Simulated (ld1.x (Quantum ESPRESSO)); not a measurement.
# Nd: generating and testing a TM potential

Aim: build the potential from the settings below, then test how well it stands in for the atom: other configurations, scattering, ghost states and the plane-wave cutoff that it needs.

Program: ld1.x (Quantum ESPRESSO) 7.5. Reference atom: PBE, scalar-relativistic, spherical and spin-unpolarised. All values are calculated.

## Step 1: The design

The settings as typed:

| Quantity | Value |
| --- | --- |
| element | neodymium (Nd, Z = 60) |
| type | norm-conserving Troullier–Martins (Kleinman–Bylander form) |
| frozen core | [Xe] |
| valence charge | 6 |
| reference configuration | 4f3.5 5d0.5 6s2 6p0 |
| partial waves | 6s (bound): rc 3.75 bohr; 6p (bound, empty): rc 3.75 bohr; 5d (bound): rc 3.20 bohr; 4f (bound): rc 1.30 bohr |
| local potential | all-electron potential smoothed inside 1.10 bohr (lloc = -1) |
| core correction | not asked for |

An earlier all-electron run gives the scale for the radii.

All-electron outer shells of the reference configuration (PBE, scalar-relativistic, ld1.x):

| shell | level (eV) | outermost node (bohr) | outermost maximum (bohr) |
| --- | --- | --- | --- |
| 5s | -42.04 | 0.72 | 1.31 |
| 5p | -23.36 | 0.77 | 1.48 |
| 4f | -4.16 | – | 0.66 |
| 6s | -3.70 | 1.76 | 3.69 |
| 5d | -2.41 | 0.88 | 2.16 |
| 6p | -1.30 | 2.10 | 4.92 |

## Step 2: The generation run

The input, Nd.in:

```
 &input
   title='Nd', zed=60., rel=1, dft='PBE', iswitch=3,
   config='[Xe] 4f3.5 5d0.5 6s2 6p0',
   nld=4, rlderiv=4.05, eminld=-2.0, emaxld=5.0, deld=0.02
 /
 &inputp
   pseudotype=2, tm=.true., lloc=-1, rcloc=1.10,
   nlcc=.false.,
   file_pseudopw='Nd.UPF', file_wfcaegen='ae.wfc', file_wfcncgen='nc.wfc', file_beta='beta', file_chi='chi'
 /
4
6S  1  0   2.00   0.00  3.75  3.75  0.0
6P  2  1   0.00   0.00  3.75  3.75  0.0
5D  3  2   0.50   0.00  3.20  3.20  0.0
4F  4  3   3.50   0.00  1.30  1.30  0.0
 &test
   configts(1)='4f3.5 5d0.5 6s2 6p0'
 /
```

On the command line:

```console
ld1.x < Nd.in > Nd.out
```

Output in Nd.out (without the banner and most projector matrices):

```text
     Program LD1 v.7.5
     --------------------------- All-electron run ----------------------------

     Nd
     scalar relativistic calculation

     atomic number is 60.00
     dft =PBE   lsd =0 sic =0 latt =0  beta=0.20 tr2=1.0E-14
     Exchange-correlation= PBE
                           (   1   4   3   4   0   0   0)
     mesh =1257 r(mesh) = 100.04854 a.u. xmin = -7.00 dx = 0.01250
     1 Ry =  13.60569312 eV, c = 137.03599908

     n l     nl                  e(Ry)          e(Ha)          e(eV)
     1 0     1S 1( 2.00)     -3190.3242     -1595.1621    -43406.5716
     2 0     2S 1( 2.00)      -516.2018      -258.1009     -7023.2828
     2 1     2P 1( 6.00)      -461.4503      -230.7251     -6278.3511
     3 0     3S 1( 2.00)      -112.1968       -56.0984     -1526.5146
     3 1     3P 1( 6.00)       -94.9326       -47.4663     -1291.6245
     4 0     4S 1( 2.00)       -22.5002       -11.2501      -306.1310
     4 1     4P 1( 6.00)       -16.8418        -8.4209      -229.1439
     3 2     3D 1(10.00)       -70.9910       -35.4955      -965.8816
     5 0     5S 1( 2.00)        -3.0902        -1.5451       -42.0447
     5 1     5P 1( 6.00)        -1.7170        -0.8585       -23.3612
     4 2     4D 1(10.00)        -8.7986        -4.3993      -119.7114
     4 3     4F 1( 3.50)        -0.3057        -0.1529        -4.1595
     5 2     5D 1( 0.50)        -0.1774        -0.0887        -2.4133
     6 0     6S 1( 2.00)        -0.2720        -0.1360        -3.7008
     6 1     6P 1( 0.00)        -0.0954        -0.0477        -1.2981

     final scf error:  2.0E-15 reached in  31 iterations

     Etot =  -19247.946966 Ry,   -9623.973483 Ha, -261881.659661 eV

     Ekin =   20487.202131 Ry,   10243.601065 Ha,  278742.585140 eV
     Encl =  -46737.309205 Ry,  -23368.654603 Ha, -635893.486442 eV
     Eh   =    7446.111882 Ry,    3723.055941 Ha,  101309.513230 eV
     Exc  =    -443.951773 Ry,    -221.975887 Ha,   -6040.271589 eV

     normalization and overlap integrals

     s(1S/1S) =  1.000000  <r> =   0.0236  <r2> =    0.0008  r(max) =   0.0151
     s(2S/2S) =  1.000000  <r> =   0.1010  <r2> =    0.0120  r(max) =   0.0857
     s(2P/2P) =  1.000000  <r> =   0.0888  <r2> =    0.0096  r(max) =   0.0693
     s(3S/3S) =  1.000000  <r> =   0.2663  <r2> =    0.0810  r(max) =   0.2449
     s(3P/3P) =  1.000000  <r> =   0.2645  <r2> =    0.0811  r(max) =   0.2389
     s(4S/4S) =  1.000000  <r> =   0.6068  <r2> =    0.4155  r(max) =   0.5659
     s(4P/4P) =  1.000000  <r> =   0.6424  <r2> =    0.4692  r(max) =   0.5875
     s(3D/3D) =  1.000000  <r> =   0.2417  <r2> =    0.0688  r(max) =   0.1956
     s(5S/5S) =  1.000000  <r> =   1.4611  <r2> =    2.4003  r(max) =   1.3076
     s(5P/5P) =  1.000000  <r> =   1.7069  <r2> =    3.3092  r(max) =   1.4816
     s(4D/4D) =  1.000000  <r> =   0.7053  <r2> =    0.5771  r(max) =   0.6176
     s(4F/4F) =  1.000000  <r> =   1.0533  <r2> =    1.5135  r(max) =   0.6575
     s(5D/5D) =  1.000000  <r> =   3.0825  <r2> =   11.7141  r(max) =   2.1558
     s(6S/6S) =  1.000000  <r> =   4.3205  <r2> =   21.1745  r(max) =   3.6901
     s(6P/6P) =  1.000000  <r> =   5.9630  <r2> =   40.8556  r(max) =   4.9192

     ------------------------ End of All-electron run ------------------------

     --------------------- Generating NC pseudopotential ---------------------

      Generating local potential from pseudized AE potential:
      Matching radius rcloc =   1.1000

      Local pseudo, rcloc= 1.111 Estimated cut-off energy=    19.97 Ry

      Wfc   6S  rcut= 3.784  Using Troullier-Martins method

      Wfc   6P  rcut= 3.784  Using Troullier-Martins method

      Wfc   5D  rcut= 3.176  Using Troullier-Martins method

      Wfc   4F  rcut= 1.291  Using Troullier-Martins method

     ------------------- End of pseudopotential generation -------------------

     [... the all-electron block is printed once more ...]


     Computing logarithmic derivative in   4.05287
     Computing logarithmic derivative in   4.05287
     Computing the partial wave expansion
     R is outside the sphere for l=    0 j= 0.00
     R is outside the sphere for l=    1 j= 0.00
     R is outside the sphere for l=    2 j= 0.00
     R is outside the sphere for l=    3 j= 0.00

     ---------------------- Testing the pseudopotential ----------------------

     Nd
     scalar relativistic calculation

     atomic number is 60.00   valence charge is  6.00
     dft =PBE   lsd =0 sic =0 latt =0  beta=0.20 tr2=1.0E-14
     mesh =1257 r(mesh) = 100.04854 xmin = -7.00 dx = 0.01250

     n l     nl             e AE (Ry)        e PS (Ry)    De AE-PS (Ry)
     4 3     4F   1( 3.50)       -0.30572       -0.30570       -0.00002
     3 2     5D   1( 0.50)       -0.17737       -0.17737        0.00000
     1 0     6S   1( 2.00)       -0.27200       -0.27200        0.00000
     2 1     6P   1( 0.00)       -0.09541       -0.09541       -0.00000

     eps = 4.8E-15  iter = 17

     Etot =  -19247.946966 Ry,   -9623.973483 Ha, -261881.659661 eV
     Etotps =   -17.445113 Ry,      -8.722556 Ha,    -237.352852 eV

     Ekin =      81.576633 Ry,      40.788316 Ha,    1109.906629 eV
     Encl =     -90.575793 Ry,     -45.287896 Ha,   -1232.346438 eV
     Ehrt =      17.060320 Ry,       8.530160 Ha,     232.117485 eV
     Ecxc =      -4.639726 Ry,      -2.319863 Ha,     -63.126687 eV
     Epseu=     -20.866547 Ry,     -10.433274 Ha,    -283.903841 eV

     ---------------------- End of pseudopotential test ----------------------
```

It took 6.1 s on 1 thread of Intel Xeon 6975P-C, shared host. (Generation and the later configuration tests together.)

All-electron and pseudo partial waves u(r) = r·R(r), from the program's wave files:

```
r (bohr)   4f AE   4f PS
   0.188  0.2417  0.0492
   0.375  0.7287  0.4643
   0.562  0.9578  0.9951
   0.750  0.9644  1.0783
   0.938  0.8756  0.9107
   1.125  0.7633  0.7649
   1.312  0.6543  0.6543
   1.500  0.5559  0.5559
   1.688  0.4706  0.4706
   1.875  0.3983  0.3983
   2.062  0.3373  0.3373
   2.250  0.2860  0.2860
   2.438  0.2432  0.2432
   2.625  0.2078  0.2078
   2.812  0.1782  0.1782
   3.000  0.1533  0.1533
   3.188  0.1325  0.1325
   3.375  0.1150  0.1150
   3.562  0.1002  0.1002
   3.750  0.0875  0.0875
   3.938  0.0767  0.0767
   4.125  0.0673  0.0673
   4.312  0.0592  0.0592
   4.500  0.0522  0.0522
   4.688  0.0460  0.0460
   4.875  0.0406  0.0406
```

## Step 3: Transferability test

The input, Nd.test.in:

```
 &input
   title='Nd', zed=60., rel=1, dft='PBE', iswitch=2,
   config='[Xe] 4f3.5 5d0.5 6s2 6p0'
 /
 &test
   file_pseudo='Nd.UPF', nconf=8,
   configts(1)='4f3.5 5d0.5 6s2 6p0',
   configts(2)='4f4 5d0 6s2 6p0',
   configts(3)='4f4 5d0 6s1 6p0',
   configts(4)='4f4 5d0 6s0 6p0',
   configts(5)='4f3 5d0 6s0 6p0',
   configts(6)='4f3 5d0 6s2 6p0',
   configts(7)='4f4 5d1 6s1 6p0',
   configts(8)='4f4 5d0 6s1.5 6p0'
 /
```

On the command line:

```console
ld1.x < Nd.test.in > Nd.test.out
```

Nd.test.out, the pseudopotential blocks, each with the warnings that came before it:

```text
     ---------------------- Testing the pseudopotential ----------------------

     Nd
     scalar relativistic calculation

     atomic number is 60.00   valence charge is  6.00
     dft =PBE   lsd =0 sic =0 latt =0  beta=0.20 tr2=1.0E-14
     mesh =1257 r(mesh) = 100.04854 xmin = -7.00 dx = 0.01250

     n l     nl             e AE (Ry)        e PS (Ry)    De AE-PS (Ry)
     4 3     4F   1( 3.50)       -0.30572       -0.30570       -0.00002
     3 2     5D   1( 0.50)       -0.17737       -0.17737        0.00000
     1 0     6S   1( 2.00)       -0.27200       -0.27200        0.00000
     2 1     6P   1( 0.00)       -0.09541       -0.09541       -0.00000

     eps = 5.6E-15  iter = 14

     Etot =  -19247.946966 Ry,   -9623.973483 Ha, -261881.659661 eV
     Etotps =   -17.445113 Ry,      -8.722556 Ha,    -237.352853 eV

     Ekin =      81.576632 Ry,      40.788316 Ha,    1109.906627 eV
     Encl =     -90.575793 Ry,     -45.287896 Ha,   -1232.346438 eV
     Ehrt =      17.060320 Ry,       8.530160 Ha,     232.117485 eV
     Ecxc =      -4.639726 Ry,      -2.319863 Ha,     -63.126687 eV
     Epseu=     -20.866547 Ry,     -10.433274 Ha,    -283.903840 eV

     ---------------------- End of pseudopotential test ----------------------

     Warning: n=2, l=1 expected 0 nodes, found 1
     ---------------------- Testing the pseudopotential ----------------------

     Nd
     [...]
     n l     nl             e AE (Ry)        e PS (Ry)    De AE-PS (Ry)
     4 3     4F   1( 4.00)       -0.12871       -0.09088       -0.03783  !
     3 2     5D   1( 0.00)       -0.14092       -0.13115       -0.00977  !
     1 0     6S   1( 2.00)       -0.25737       -0.25843        0.00106
     2 1     6P   1( 0.00)       -0.09054       -0.09054        0.00000

     eps = 9.9E-15  iter = 39

     Etot =  -19247.976098 Ry,   -9623.988049 Ha, -261882.056035 eV
     Etotps =   -17.465135 Ry,      -8.732568 Ha,    -237.625267 eV
     dEtot_ae =      -0.029133 Ry
     dEtot_ps =      -0.020022 Ry,   Delta E=      -0.009111 Ry

     [...]
     ---------------------- End of pseudopotential test ----------------------

     ---------------------- Testing the pseudopotential ----------------------

     Nd
     [...]
     n l     nl             e AE (Ry)        e PS (Ry)    De AE-PS (Ry)
     4 3     4F   1( 4.00)       -0.56207       -0.51457       -0.04750  !
     3 2     5D   1( 0.00)       -0.53759       -0.51884       -0.01875  !
     1 0     6S   1( 1.00)       -0.60255       -0.59805       -0.00450
     2 1     6P   1( 0.00)       -0.38499       -0.38680        0.00181

     eps = 6.6E-16  iter = 33

     Etot =  -19247.549946 Ry,   -9623.774973 Ha, -261876.257938 eV
     Etotps =   -17.039365 Ry,      -8.519682 Ha,    -231.832371 eV
     dEtot_ae =       0.397019 Ry
     dEtot_ps =       0.405748 Ry,   Delta E=      -0.008729 Ry

     [...]
     ---------------------- End of pseudopotential test ----------------------

     ---------------------- Testing the pseudopotential ----------------------

     Nd
     [...]
     n l     nl             e AE (Ry)        e PS (Ry)    De AE-PS (Ry)
     4 3     4F   1( 4.00)       -1.07123       -1.00518       -0.06605  !
     3 2     5D   1( 0.00)       -0.99726       -0.94694       -0.05032  !
     1 0     6S   1( 0.00)       -0.98448       -0.93220       -0.05227  !
     2 1     6P   1( 0.00)       -0.70745       -0.70745        0.00000

     eps = 9.3E-15  iter =  8

     Etot =  -19246.757139 Ry,   -9623.378569 Ha, -261865.471244 eV
     Etotps =   -16.270407 Ry,      -8.135204 Ha,    -221.370170 eV
     dEtot_ae =       1.189827 Ry
     dEtot_ps =       1.174706 Ry,   Delta E=       0.015121 Ry

     [...]
     ---------------------- End of pseudopotential test ----------------------

     ---------------------- Testing the pseudopotential ----------------------

     Nd
     [...]
     n l     nl             e AE (Ry)        e PS (Ry)    De AE-PS (Ry)
     4 3     4F   1( 3.00)       -2.26253       -2.36606        0.10353  !
     3 2     5D   1( 0.00)       -1.77290       -1.74761       -0.02529  !
     1 0     6S   1( 0.00)       -1.56798       -1.48724       -0.08074  !
     2 1     6P   1( 0.00)       -1.21126       -1.21126        0.00000

     eps = 1.2E-15  iter =  9

     Etot =  -19245.107187 Ry,   -9622.553593 Ha, -261843.022501 eV
     Etotps =   -14.614909 Ry,      -7.307454 Ha,    -198.845961 eV
     dEtot_ae =       2.839779 Ry
     dEtot_ps =       2.830204 Ry,   Delta E=       0.009575 Ry

     [...]
     ---------------------- End of pseudopotential test ----------------------

     ---------------------- Testing the pseudopotential ----------------------

     Nd
     [...]
     n l     nl             e AE (Ry)        e PS (Ry)    De AE-PS (Ry)
     4 3     4F   1( 3.00)       -1.12236       -1.22081        0.09845  !
     3 2     5D   1( 0.00)       -0.73900       -0.74973        0.01073  !
     1 0     6S   1( 2.00)       -0.71219       -0.71112       -0.00107
     2 1     6P   1( 0.00)       -0.45753       -0.45753        0.00000

     eps = 9.5E-15  iter = 35

     Etot =  -19247.374456 Ry,   -9623.687228 Ha, -261873.870276 eV
     Etotps =   -16.849212 Ry,      -8.424606 Ha,    -229.245204 eV
     dEtot_ae =       0.572509 Ry
     dEtot_ps =       0.595901 Ry,   Delta E=      -0.023392 Ry

     [...]
     ---------------------- End of pseudopotential test ----------------------

     Warning: convergence not achieved
     ---------------------- Testing the pseudopotential ----------------------

     Nd
     [...]
     n l     nl             e AE (Ry)        e PS (Ry)    De AE-PS (Ry)
     4 3     4F   1( 4.00)       -0.05019       -0.01514       -0.03505  !
     3 2     5D   1( 1.00)       -0.09422       -0.09584        0.00162
     1 0     6S   1( 1.00)       -0.22720       -0.23127        0.00407
     2 1     6P   1( 0.00)       -0.07612       -0.07612        0.00000

     eps = 4.1E-13  iter =201

     Etot =  -19247.850668 Ry,   -9623.925334 Ha, -261880.349468 eV
     Etotps =   -17.333180 Ry,      -8.666590 Ha,    -235.829923 eV
     dEtot_ae =       0.096297 Ry
     dEtot_ps =       0.111933 Ry,   Delta E=      -0.015636 Ry

     [...]
     ---------------------- End of pseudopotential test ----------------------

     ---------------------- Testing the pseudopotential ----------------------

     Nd
     [...]
     n l     nl             e AE (Ry)        e PS (Ry)    De AE-PS (Ry)
     4 3     4F   1( 4.00)       -0.33488       -0.29232       -0.04256  !
     3 2     5D   1( 0.00)       -0.33034       -0.31699       -0.01335  !
     1 0     6S   1( 1.50)       -0.42454       -0.42451       -0.00003
     2 1     6P   1( 0.00)       -0.23197       -0.23197        0.00000

     eps = 4.8E-15  iter = 34

     Etot =  -19247.806210 Ry,   -9623.903105 Ha, -261879.744587 eV
     Etotps =   -17.294848 Ry,      -8.647424 Ha,    -235.308400 eV
     dEtot_ae =       0.140755 Ry
     dEtot_ps =       0.150265 Ry,   Delta E=      -0.009509 Ry

     [...]
     ---------------------- End of pseudopotential test ----------------------
```

Excitation and ionisation energies from 4f3.5 5d0.5 6s2 6p0, with the error of the potential. A star marks tests that logged a warning. The frozen-core shift comes from a second all-electron run, not shown, with the core orbitals held at their reference shape; it is that run's ΔE less the relaxed one.

| valence configuration | charge | ΔE all-electron (eV) | error AE − PS (meV) | frozen-core shift (meV) |
| --- | --- | --- | --- | --- |
| 4f4 5d0 6s2 6p0 * | 0 | -0.396 | -124 | +154 |
| 4f4 5d0 6s1 6p0 | +1 | 5.402 | -119 | +147 |
| 4f4 5d0 6s0 6p0 | +2 | 16.188 | +206 | +131 |
| 4f3 5d0 6s0 6p0 | +3 | 38.637 | +130 | +1029 |
| 4f3 5d0 6s2 6p0 | +1 | 7.789 | -318 | +442 |
| 4f4 5d1 6s1 6p0 * | 0 | 1.310 | -213 | n/a |
| 4f4 5d0 6s1.5 6p0 | +0.5 | 1.915 | -129 | +153 |

## Step 4: Logarithmic derivatives

Taken from the files of the generation run. The phase is arctan(r·u′/u) with u = r·R, unwrapped, with energies in Ry. A pole is an energy at which the radial function vanishes at the test radius. The pseudo phase is shifted by a multiple of π to meet the all-electron one at the reference energy. Levels narrower than the energy grid can be missing from the poles. The last column is the largest difference on the grid between −1 and +1 Ry.

```tsv
channel	radius (bohr)	reference (Ry)	poles AE	poles PS	window around the reference with phases within 0.05 rad (Ry)	largest difference near zero (rad)
s	4.05	-0.27	0.60, 4.42	0.54, 2.78	below 1.0	0.036
p	4.05	-0.10	-1.70, 1.31	-0.39, 1.34, 4.87	-0.3 to 2.4	3.116
d	4.05	-0.18	0.06, 2.67	0.06, 2.48, 4.42	below 1.0	0.025
f	4.05	-0.31	-0.29, 1.77, 4.75	-0.29, 1.78, 4.83	below 2.8	0.007
```

Phases (rad) along the scan:

```
E (Ry)    p AE    p PS    d AE    d PS
 -2.00   1.359   1.379   1.390   1.390
 -1.52  -1.758   1.345   1.360   1.360
 -1.04  -1.835   1.285   1.306   1.305
 -0.56  -1.962   1.137   1.135   1.135
 -0.08  -2.487  -2.487  -1.354  -1.354
  0.40  -4.239  -4.210  -1.785  -1.787
  0.88  -4.604  -4.592  -2.202  -2.226
  1.36  -4.723  -4.717  -4.057  -4.124
  1.84  -4.805  -4.808  -4.535  -4.560
  2.32  -4.912  -4.946  -4.660  -4.684
  2.80  -5.223  -5.658  -4.730  -4.771
  3.28  -7.088  -7.502  -4.791  -4.929
  3.76  -7.631  -7.723  -4.876  -7.442
  4.24  -7.750  -7.798  -5.108  -7.814
  4.72  -7.807  -7.843  -6.907  -7.909
```

## Step 5: Plane-wave convergence, by spherical Bessel functions

A separate test, outside the generator: the pseudo-atom's Hamiltonian at the reference potential is diagonalised in spherical Bessel functions j_l(qr) that vanish at 20 bohr, with q² up to the cutoff.

All-electron valence levels (Ry): 6s -0.2720, 6p -0.0954, 5d -0.1774, 4f -0.3057. The lowest levels of each channel (Ry) by cutoff; the last column sums, over occupied levels, occupation times the distance from the level at 400 Ry. A positive value at high cutoff is not a bound level.

```
cutoff (Ry)      s #1     s #2     s #3      p #1     p #2     p #3     d #1     f #1  Σ f·Δε (mRy)
          8  -13.5147  -0.2719   0.0003   -2.7854  -0.0953   0.0451  -0.1560   0.0904        1397.5
         15  -19.2332  -0.2720  -0.0005   -6.6123  -0.0954   0.0449  -0.1770   0.0904        1386.6
         25  -23.3211  -1.3622  -0.2720   -9.9495  -0.0954   0.0448  -0.1774   0.0904        1386.4
         40  -25.7238  -3.2983  -0.2720  -12.2613  -0.0954   0.0436  -0.1774   0.0904        1386.3
         55  -26.3732  -4.2331  -0.2720  -13.2015  -0.1497  -0.0954  -0.1774   0.0903        1386.2
         70  -26.5642  -4.6451  -0.2720  -13.5278  -0.2959  -0.0954  -0.1774   0.0903        1386.1
        100  -26.6381  -4.8698  -0.2720  -13.6776  -0.3891  -0.0954  -0.1774   0.0897        1383.9
        140  -26.6460  -4.9034  -0.2720  -13.6916  -0.4008  -0.0954  -0.1774  -0.2136         322.5
        200  -26.6463  -4.9052  -0.2720  -13.6925  -0.4016  -0.0954  -0.1774  -0.3042           5.3
        230  -26.6463  -4.9052  -0.2720  -13.6925  -0.4017  -0.0954  -0.1774  -0.3054           0.9
        300  -26.6463  -4.9052  -0.2720  -13.6925  -0.4017  -0.0954  -0.1774  -0.3055           0.6
        400  -26.6463  -4.9052  -0.2720  -13.6925  -0.4017  -0.0954  -0.1774  -0.3057           0.0
```

The sum stays within 10 mRy from 200 Ry and within 1 mRy from 230 Ry. The sum leaves out empty levels, which can need more. Ghost test: ghost states, bound below the all-electron valence or empty levels of the same l: s at -362.5 eV, p at -186.3 eV, s at -66.7 eV, p at -5.5 eV.

## Step 6: Results

| quantity | value |
| --- | --- |
| cutoffs for 10 and 1 mRy, occupied levels | 200 Ry and 230 Ry |
| bound ghosts | s at -362.54 eV, p at -186.30 eV, s at -66.74 eV, p at -5.46 eV |
| largest test error (AE − PS) | -318 meV, for 4f3 5d0 6s2 6p0 |
| largest phase difference near zero energy, channels read | 3.116 rad |

In words: It has a bound ghost (s, p), a state that the atom doesn't have, and that rules the file out. By total energies transferability is poor: the largest error is 318 meV on 7.8 eV, for 4f3 5d0 6s2 6p0. Freezing the core accounts for most of it. The potential is very hard: the looser tolerance needs 200 Ry. The slowest occupied level is 4f: taken alone it needs 230 Ry to come within 1 mRy, against 15 Ry for 5d. Of the channels read, p scatters worst near zero energy, by up to 3.12 rad. A step near π is an extra or missing state, not a misfit of shape. The pseudo curves have a pole with no partner nearby in the atom's: p at -0.39 Ry.
